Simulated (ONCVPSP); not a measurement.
**An ONCV potential for Zn, from input to tests**

Task: generate the file, and judge it by its errors in other configurations, its logarithmic derivatives, its ghosts and its cutoff.

Method: ONCVPSP 4.0.1.1 (patched build), PBE, scalar-relativistic.

### 1 The design

The settings as typed:

```
element                 : zinc (Zn, Z = 30)
type                    : optimised norm-conserving Vanderbilt (ONCV)
frozen core             : [Ne]
valence charge          : 20
reference configuration : 3s2 3p6 3d9 (charge +3)
partial waves           : 3s: rc 1.15 bohr, ncon 3, nbas 6, qcut 11.1 1/bohr, 3 projectors, debl 3 Ha; 3p: rc 0.70 bohr, ncon 4, nbas 7, qcut 14 1/bohr, 2 projectors, debl 3.4 Ha; 3d: rc 1.20 bohr, ncon 4, nbas 8, qcut 14.1 1/bohr, 2 projectors, debl 1.3 Ha
local potential         : polynomial inside 0.55 bohr (lpopt 5, dvloc0 0 Ha)
core correction         : not asked for
```

The nodes and maxima of the atom's own shells, from an earlier all-electron run, set the scale for the radii.

All-electron outer shells of the reference configuration (PBE, scalar-relativistic, ld1.x):

```
shell  level (eV)  outermost node (bohr)  outermost maximum (bohr)
   3s     -171.08                   0.28                      0.59
   3p     -125.06                   0.25                      0.59
   3d      -50.72                      –                      0.56
   4s      -35.56                   0.83                      1.77
   4p      -26.64                   0.89                      2.04
```

### 2 The generation run

Zn.dat

```
# ATOM AND REFERENCE CONFIGURATION
# atsym  z   nc   nv     iexc    psfile
  Zn 30.00    3    3        4      upf
#
#   n    l    f
    1    0    2.00
    2    0    2.00
    2    1    6.00
    3    0    2.00
    3    1    6.00
    3    2    9.00
#
# PSEUDOPOTENTIAL AND OPTIMIZATION
# lmax
    2
#
#   l,   rc,      ep,       ncon, nbas, qcut
    0    1.15    0.00    3    6   11.10
    1    0.70    0.00    4    7   14.00
    2    1.20    0.00    4    8   14.10
#
# LOCAL POTENTIAL
# lloc, lpopt,  rc(5),   dvloc0
    4    5    0.55    0.00
#
# VANDERBILT-KLEINMAN-BYLANDER PROJECTORs
# l, nproj, debl
    0    3    3.00
    1    2    3.40
    2    2    1.30
#
# MODEL CORE CHARGE
# icmod, fcfact, rcfact
    0    0.00    0.00
#
# LOG DERIVATIVE ANALYSIS
# epsh1, epsh2, depsh
   -8.00    5.00    0.04
#
# OUTPUT GRID
# rlmax, drl
    6.00    0.01
#
# TEST CONFIGURATIONS
# ncnf
    4
# nvcnf
#   n    l    f
    4
    3    0    2.00
    3    1    6.00
    3    2   10.00
    4    0    2.00
#
    4
    3    0    2.00
    3    1    6.00
    3    2   10.00
    4    0    1.00
#
    3
    3    0    2.00
    3    1    6.00
    3    2   10.00
#
    3
    3    0    2.00
    3    1    6.00
    3    2    8.00
#
```

On the command line:

```console
oncvpsp.x < Zn.dat > Zn.out
```

What the program wrote to Zn.out (without the consistency checks and plot data):

```text
ONCVPSP  (Optimized Norm-Conservinng Vanderbilt PSeudopotential)
scalar-relativistic version 4.0.1.1, modified

#   n    l    f        energy (Ha)
    1    0    2.00    -3.5162881E+02
    2    0    2.00    -4.4132725E+01
    2    1    6.00    -3.8461840E+01
    3    0    2.00    -6.2870451E+00
    3    1    6.00    -4.5960318E+00
    3    2    9.00    -1.8638553E+00

Reference configufation results
  iterations    21
  all-electron total energy (Ha)   -1.79348800D+03

Begin loop to  construct optimized pseudo wave functions
and semi-local pseudopoentials for all angular momenta

WARNING wellstate: negative energy specified for n= 4 l=  0
WARNING scattering state with energy  0.25000000
WARNING will be used for the first projector

   Wellstate for l =  0  n =  6
     eigenvalue =   0.2500
     asymptotic potential =   0.7500
     half-point radius =  4.4618

   Wellstate for l =  0  n =  7
     eigenvalue =   3.2500
     asymptotic potential =   3.7500
     half-point radius =  3.0235

Calculating optimized projector #   1

 for l=   0

    Fraction of norm inside rc  0.951851
    Optimizing pswf for qcut=  11.12 a_B^-1,  ecut=  61.78 Ha
    Residual kinetic energy error=  2.62D-06 Ha

    Energy error per electron        Cutoff
         Ha          eV             Ha
         0.01000     0.27211       28.75
         0.00100     0.02721       40.91
         0.00010     0.00272       49.18
         0.00001     0.00027       56.30

Calculating optimized projector #   2

 for l=   0

    Fraction of norm inside rc  0.020404
    Optimizing pswf for qcut=  11.12 a_B^-1,  ecut=  61.78 Ha
    Residual kinetic energy error=  4.65D-07 Ha

    Energy error per electron        Cutoff
         Ha          eV             Ha
         0.01000     0.27211       10.08
         0.00100     0.02721       31.37
         0.00010     0.00272       43.87
         0.00001     0.00027       52.43

Calculating optimized projector #   3

 for l=   0

    Fraction of norm inside rc  0.024635
    Optimizing pswf for qcut=  11.12 a_B^-1,  ecut=  61.78 Ha
    Residual kinetic energy error=  1.57D-06 Ha

    Energy error per electron        Cutoff
         Ha          eV             Ha
         0.01000     0.27211       12.37
         0.00100     0.02721       36.69
         0.00010     0.00272       47.94
         0.00001     0.00027       56.29

WARNING wellstate: negative energy specified for n= 4 l=  1
WARNING scattering state with energy  0.25000000
WARNING will be used for the first projector

   Wellstate for l =  1  n =  6
     eigenvalue =   0.2500
     asymptotic potential =   0.7500
     half-point radius =  5.2800

Calculating optimized projector #   1

 for l=   1

    Fraction of norm inside rc  0.545817
    Optimizing pswf for qcut=  14.02 a_B^-1,  ecut=  98.35 Ha
    Residual kinetic energy error=  4.47D-04 Ha

    Energy error per electron        Cutoff
         Ha          eV             Ha
         0.01000     0.27211       39.52
         0.00100     0.02721       88.18
         0.00010     0.00272      234.37
         0.00001     0.00027      301.77

Calculating optimized projector #   2

 for l=   1

    Fraction of norm inside rc  0.011153
    Optimizing pswf for qcut=  14.02 a_B^-1,  ecut=  98.35 Ha
    Residual kinetic energy error=  1.77D-05 Ha

    Energy error per electron        Cutoff
         Ha          eV             Ha
         0.01000     0.27211       24.18
         0.00100     0.02721       35.47
         0.00010     0.00272       77.62
         0.00001     0.00027      108.38

WARNING wellstate: negative energy specified for n= 4 l=  2
WARNING scattering state with energy  0.25000000
WARNING will be used for the first projector

   Wellstate for l =  2  n =  5
     eigenvalue =   0.2500
     asymptotic potential =   0.7500
     half-point radius =  3.7919

Calculating optimized projector #   1

 for l=   2

    Fraction of norm inside rc  0.835530
    Optimizing pswf for qcut=  14.11 a_B^-1,  ecut=  99.52 Ha
    Residual kinetic energy error=  6.49D-07 Ha

    Energy error per electron        Cutoff
         Ha          eV             Ha
         0.01000     0.27211       64.29
         0.00100     0.02721       75.75
         0.00010     0.00272       85.00
         0.00001     0.00027       91.55

Calculating optimized projector #   2

 for l=   2

    Fraction of norm inside rc  0.029549
    Optimizing pswf for qcut=  14.11 a_B^-1,  ecut=  99.52 Ha
    Residual kinetic energy error=  4.16D-07 Ha

    Energy error per electron        Cutoff
         Ha          eV             Ha
         0.01000     0.27211       52.22
         0.00100     0.02721       67.70
         0.00010     0.00272       79.73
         0.00001     0.00027       89.13

Construct Vanderbilt / Kleinmman-Bylander projectors

B matrix Hermiticity error, ll=   0
   1   2    5.5698E-04
   1   3   -8.1758E-04
   2   3    5.9238E-05

  Orthonormal projector coefficients  3.7204E+01  7.8281E+00  8.0626E-01

B matrix Hermiticity error, ll=   1
   1   2    4.3384E-04

  Orthonormal projector coefficients  2.0766E+01  2.9678E+00

B matrix Hermiticity error, ll=   2
   1   2   -1.7835E-04

  Orthonormal projector coefficients -6.6588E+00 -6.0782E+00

Pseudoatom total energy -220.806224

Diagnostic tests using Vanderbilt-Kleinman-Bylander pseudopotentials
  1 or more projectors used as specified by nproj input data

   l    rcore       rmatch      e in        delta e   norm test  slope test

   0   1.1531527   1.1881649  -6.2870451   0.0000106   1.0002857   1.0002670
   0   1.1531527   1.1881649   0.2500000   0.0001559   1.0003807   1.0003807
   0   1.1531527   1.1881649   3.2500000   0.0002511   1.0004467   1.0004467

   1   0.7018664   0.7231765  -4.5960318  -0.0001073   1.0002522   1.0003688
   1   0.7018664   0.7231765   0.2500000   0.0000822   1.0006784   1.0006784

   2   1.2024657   1.2389752  -1.8638553  -0.0000100   1.0001624   1.0001834
   2   1.2024657   1.2389752   0.2500000   0.0000237   1.0003393   1.0003393

 Testing for bound ghosts
   n   l    E NL Schr. Eq   E Basis Diag.   E Cutoff

   1   0       -6.287035       -6.287027    143.03

   2   1       -4.596139       -4.586736    449.83

   3   2       -1.863865       -1.863126    238.58

 Testing for highly-localized positive-energy ghosts
       l    <radius>/rc     E Basis Diag.   E Cutoff

       0        0.788759       24.139101    143.03  WARNING - GHOST(+)

Test configuration 0

   n   l     f        eae           eps        diff
   1   0  2.0000 -351.62881192
   2   0  2.0000  -44.13272502
   2   1  6.0000  -38.46184034
   3   0  2.0000   -6.28704514   -6.28703455    1.06D-05
   3   1  6.0000   -4.59603184   -4.59613917   -1.07D-04
   3   2  9.0000   -1.86385530   -1.86386533   -1.00D-05

    Total energies and differences
      AE_ref= -1.79348800D+03  AE_tst= -1.79348800D+03  dif=  0.00D+00
      PS_ref= -2.20806224D+02  PS_tst= -2.20806224D+02  dif= -1.71D-13
      PSP excitation error=  1.71D-13

Test configuration 1

   n   l     f        eae           eps        diff
   1   0  2.0000 -350.06445616
   2   0  2.0000  -42.56792348
   2   1  6.0000  -36.89736575
   3   0  2.0000   -4.74920109   -4.74754899    1.65D-03
   3   1  6.0000   -3.06498485   -3.06411133    8.74D-04
   3   2 10.0000   -0.37265387   -0.37323026   -5.76D-04
   4   0  2.0000   -0.21971926   -0.21957777    1.41D-04

    Total energies and differences
      AE_ref= -1.79348800D+03  AE_tst= -1.79601874D+03  dif= -2.53D+00
      PS_ref= -2.20806224D+02  PS_tst= -2.23337346D+02  dif= -2.53D+00
      PSP excitation error=  3.81D-04

Test configuration 2

   n   l     f        eae           eps        diff
   1   0  2.0000 -350.42135238
   2   0  2.0000  -42.91734076
   2   1  6.0000  -37.24740084
   3   0  2.0000   -5.10449800   -5.10248000    2.02D-03
   3   1  6.0000   -3.42081080   -3.41971445    1.10D-03
   3   2 10.0000   -0.72618666   -0.72697495   -7.88D-04
   4   0  1.0000   -0.51441851   -0.51408384    3.35D-04

    Total energies and differences
      AE_ref= -1.79348800D+03  AE_tst= -1.79565534D+03  dif= -2.17D+00
      PS_ref= -2.20806224D+02  PS_tst= -2.22974138D+02  dif= -2.17D+00
      PSP excitation error=  5.74D-04

Test configuration 3

   n   l     f        eae           eps        diff
   1   0  2.0000 -350.83756540
   2   0  2.0000  -43.32207430
   2   1  6.0000  -37.65307431
   3   0  2.0000   -5.51656336   -5.51414903    2.41D-03
   3   1  6.0000   -3.83325218   -3.83194622    1.31D-03
   3   2 10.0000   -1.13393886   -1.13510513   -1.17D-03

    Total energies and differences
      AE_ref= -1.79348800D+03  AE_tst= -1.79497759D+03  dif= -1.49D+00
      PS_ref= -2.20806224D+02  PS_tst= -2.22296786D+02  dif= -1.49D+00
      PSP excitation error=  9.75D-04

Test configuration 4

   n   l     f        eae           eps        diff
   1   0  2.0000 -352.54641119
   2   0  2.0000  -45.07578734
   2   1  6.0000  -39.40284490
   3   0  2.0000   -7.15814426   -7.16009544   -1.95D-03
   3   1  6.0000   -5.45753947   -5.45727955    2.60D-04
   3   2  8.0000   -2.69551654   -2.68991985    5.60D-03

    Total energies and differences
      AE_ref= -1.79348800D+03  AE_tst= -1.79121638D+03  dif=  2.27D+00
      PS_ref= -2.20806224D+02  PS_tst= -2.18536706D+02  dif=  2.27D+00
      PSP excitation error=  2.11D-03
```

Run time: 6.2 s. Hardware: 1 thread of Neoverse-N1, shared host.

The projector energies used in the s channel were -6.287, 0.250, 3.250 Ha; the program set a typed value aside. The projector energies used in the p channel were -4.596, 0.250 Ha; the program set a typed value aside. The projector energies used in the d channel were -1.864, 0.250 Ha; the program set a typed value aside.

Partial waves on a coarse radial grid (AE all-electron, PS pseudo):

```csv
r (bohr),3d AE,3d PS
0.060,0.0398,0.0057
0.120,0.1892,0.0432
0.180,0.3975,0.1342
0.240,0.6070,0.2837
0.300,0.7848,0.4794
0.360,0.9195,0.6946
0.420,1.0108,0.8980
0.480,1.0631,1.0609
0.540,1.0839,1.1659
0.600,1.0805,1.2091
0.660,1.0593,1.1972
0.720,1.0260,1.1465
0.780,0.9846,1.0741
0.840,0.9384,0.9954
0.900,0.8895,0.9202
0.960,0.8395,0.8530
1.020,0.7897,0.7940
1.080,0.7407,0.7415
1.140,0.6931,0.6930
1.200,0.6473,0.6472
1.260,0.6035,0.6034
1.320,0.5618,0.5617
1.380,0.5223,0.5222
1.440,0.4850,0.4849
1.500,0.4498,0.4498
1.560,0.4169,0.4168
```

### 3 The configuration tests of the same run

Excitation and ionisation energies from 3s2 3p6 3d9, with the error of the potential.

| valence configuration | charge | ΔE all-electron (eV) | error AE − PS (meV) |
| --- | --- | --- | --- |
| 3s2 3p6 3d10 4s2 | 0 | -68.865 | +10 |
| 3s2 3p6 3d10 4s1 | +1 | -58.976 | +16 |
| 3s2 3p6 3d10 | +2 | -40.534 | +27 |
| 3s2 3p6 3d8 | +4 | 61.814 | +57 |

### 4 Scattering by logarithmic derivatives

Taken from the files of the generation run. The phase is arctan(r·R′/R) of the radial function R, unwrapped, with energies in Ha. A pole is an energy at which the radial function vanishes at the test radius. The pseudo phase is shifted by a multiple of π to meet the all-electron one at the reference energy. Levels narrower than the energy grid can be missing from the poles. The last column is the largest difference on the grid between −0.5 and +0.5 Ha.

| channel | radius (bohr) | reference (Ha) | poles AE | poles PS | window around the reference with phases within 0.05 rad (Ha) | largest difference near zero (rad) |
| --- | --- | --- | --- | --- | --- | --- |
| s | 1.17 | -6.29 | -5.56 | -5.56 | the whole range | 0.000 |
| p | 0.71 | -4.60 | 4.88 | 4.88 | the whole range | 0.000 |
| d | 1.22 | -1.86 | -0.97 | -0.97 | the whole range | 0.000 |

Phases (rad) along the scan:

```csv
E (Ha),s AE,s PS,d AE,d PS
-7.96,0.814,0.814,1.276,1.276
-7.24,-0.003,-0.003,1.252,1.252
-6.52,-1.166,-1.166,1.220,1.220
-5.80,-1.512,-1.512,1.177,1.177
-5.08,-1.654,-1.654,1.115,1.115
-4.36,-1.742,-1.742,1.013,1.012
-3.64,-1.814,-1.814,0.809,0.809
-2.92,-1.887,-1.887,0.259,0.258
-2.20,-1.971,-1.971,-0.849,-0.850
-1.48,-2.082,-2.082,-1.398,-1.398
-0.76,-2.245,-2.245,-1.625,-1.625
-0.04,-2.507,-2.507,-1.775,-1.775
0.68,-2.929,-2.929,-1.923,-1.923
1.40,-3.457,-3.457,-2.122,-2.122
2.12,-3.878,-3.878,-2.467,-2.468
2.84,-4.136,-4.136,-3.091,-3.094
3.56,-4.294,-4.294,-3.753,-3.758
4.28,-4.396,-4.396,-4.128,-4.132
5.00,-4.468,-4.468,-4.322,-4.325
```

### 5 Convergence and ghost test

Read off the output, the cutoffs (Ha) at which the residual kinetic energy of the hardest occupied pseudo-wave falls to 1 and 0.1 mHa per electron: 88 Ha and 234 Ha.

The program's own ghost test: no bound ghost flagged; GHOST(+) flagged for s at 656.9 eV.

Cutoff (Ha) at which the first wave of each channel reaches a given error (Ha per electron):

```csv
error,s,p,d
1.0e-02,28.8,39.5,64.3
3.2e-03,35.5,73.4,70.3
1.0e-03,40.9,88.2,75.8
3.2e-04,45.1,105.0,80.3
1.0e-04,49.2,234.4,85.0
3.2e-05,52.7,276.4,88.3
1.0e-05,56.3,301.8,91.5
```

### 6 Summary of results

```
                                                quantity                                                                 value
  cutoffs for 1 and 0.1 mHa per electron, occupied waves                                                      88 Ha and 234 Ha
                                            bound ghosts                                                            none found
                                          GHOST(+) flags                                                           s at 657 eV
                            largest test error (AE − PS)                                              +57 meV, for 3s2 3p6 3d8
largest phase difference near zero energy, channels read                                                             0.000 rad
                 projector energies reset by the program  s: -6.287, 0.250, 3.250 Ha; p: -4.596, 0.250 Ha; d: -1.864, 0.250 Ha
```

In words: By total energies transferability is fair: the largest error is 57 meV on 61.8 eV, for 3s2 3p6 3d8. The potential is very hard: the looser tolerance needs 88 Ha. The tighter tolerance needs 234 Ha, and converged work needs a cutoff nearer that. At the looser tolerance the 3p wave is the slowest; 3d needs 76 Ha. No bound ghost shows below the valence levels. Near zero energy the phases of the channels with partial waves agree within 0.001 rad. The program also flags highly localised states, GHOST(+) (s).
